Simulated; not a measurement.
# CH₄BFOSi, SMILES F[SiH]1BCO1: a ladder of methods at one geometry

Computed with an electronic-structure code through its Python package.

Typed at the interpreter:
```pycon
>>> from pathlib import Path
>>> import dft as az
>>> import numpy as np
>>> geometry_ang = [
...     ("F", [-1.1495, 2.176, 0.1182]),
...     ("Si", [-0.0764, 1.106, -0.4783]),
...     ("B", [0.5664, -0.0393, 0.8796]),
...     ("C", [-0.2382, -1.0859, 0.0721]),
...     ("O", [-0.828, -0.3327, -0.9983]),
...     ("H", [0.916, 1.6344, -1.4401]),
...     ("H", [1.6906, -0.1239, 1.4012]),
...     ("H", [0.3421, -1.9162, -0.3252]),
...     ("H", [-1.1344, -1.4648, 0.7537]),
... ]
>>> mol = az.Crystal.molecule()
>>> for symbol, xyz in geometry_ang:
...     mol = mol.atom(symbol, xyz)
...
>>> setup = mol.calculation().basis(gaussian="def2-SVP").scf(lower_state_search="off")
>>> print("functional    E (Ha)        dipole (D)   HOMO (eV)  LUMO (eV)")
functional    E (Ha)        dipole (D)   HOMO (eV)  LUMO (eV)
>>> for name in ["blyp", "hse06", "lc_wpbe", "revpbe", "pbe"]:
...     data = setup.functional(name).forces().orbitals().run(threads=1, runs_dir="runs").report
...     lines = Path(data["orbitals_path"]).read_text().splitlines()
...     field_of = lambda key: [line.split("=")[1].strip() for line in lines if line.startswith(key)]
...     orbitals = [(27.211386 * float(e), s, float(n)) for e, s, n in zip(field_of("Ene="), field_of("Spin="), field_of("Occup="))]
...     homo = max(e for e, _, n in orbitals if n > 0.5)
...     lumo = min(e for e, _, n in orbitals if n < 0.5)
...     dipole = 4.803205 * np.linalg.norm(data["charge_distribution"]["dipole_moment_e_ang"])
...     print(f"{name:10s} {data['free_energy_ev'] / 27.211386246:14.6f} {dipole:9.3f} {homo:11.3f} {lumo:10.3f}")
...
blyp          -529.577483     1.602      -6.108     -3.469
hse06         -529.244486     1.870      -7.187     -3.124
lc_wpbe       -529.406691     1.937     -10.292     -0.340
revpbe        -529.501624     1.594      -6.200     -3.576
pbe           -529.221653     1.617      -6.234     -3.679
```

Notes:
- These settings explore the input space; basis and method may be short of convergence.
- The geometry is a force-field or estimated start, not a minimum of this method, and the basis set is short of its limit. A lower total doesn't mark the better method: functionals have no common bound, and MP2 and coupled cluster aren't variational.
- Levels such as HOMO and LUMO are orbital energies: with these approximate functionals they aren't the ionisation energy and electron affinity, and their gap isn't the fundamental gap.
- hse06 follows the composition of plane-wave codes, whose totals differ by tens of mHa, up to about 0.1 Ha, from the form usual in Gaussian-basis programs (wpbeh).
- Hardware and time: 20 s on 1 thread of Arm Neoverse N1 (shared host), peak memory 0.23 GiB.

(Lines on the test bed's own set-up are left out of the output.)
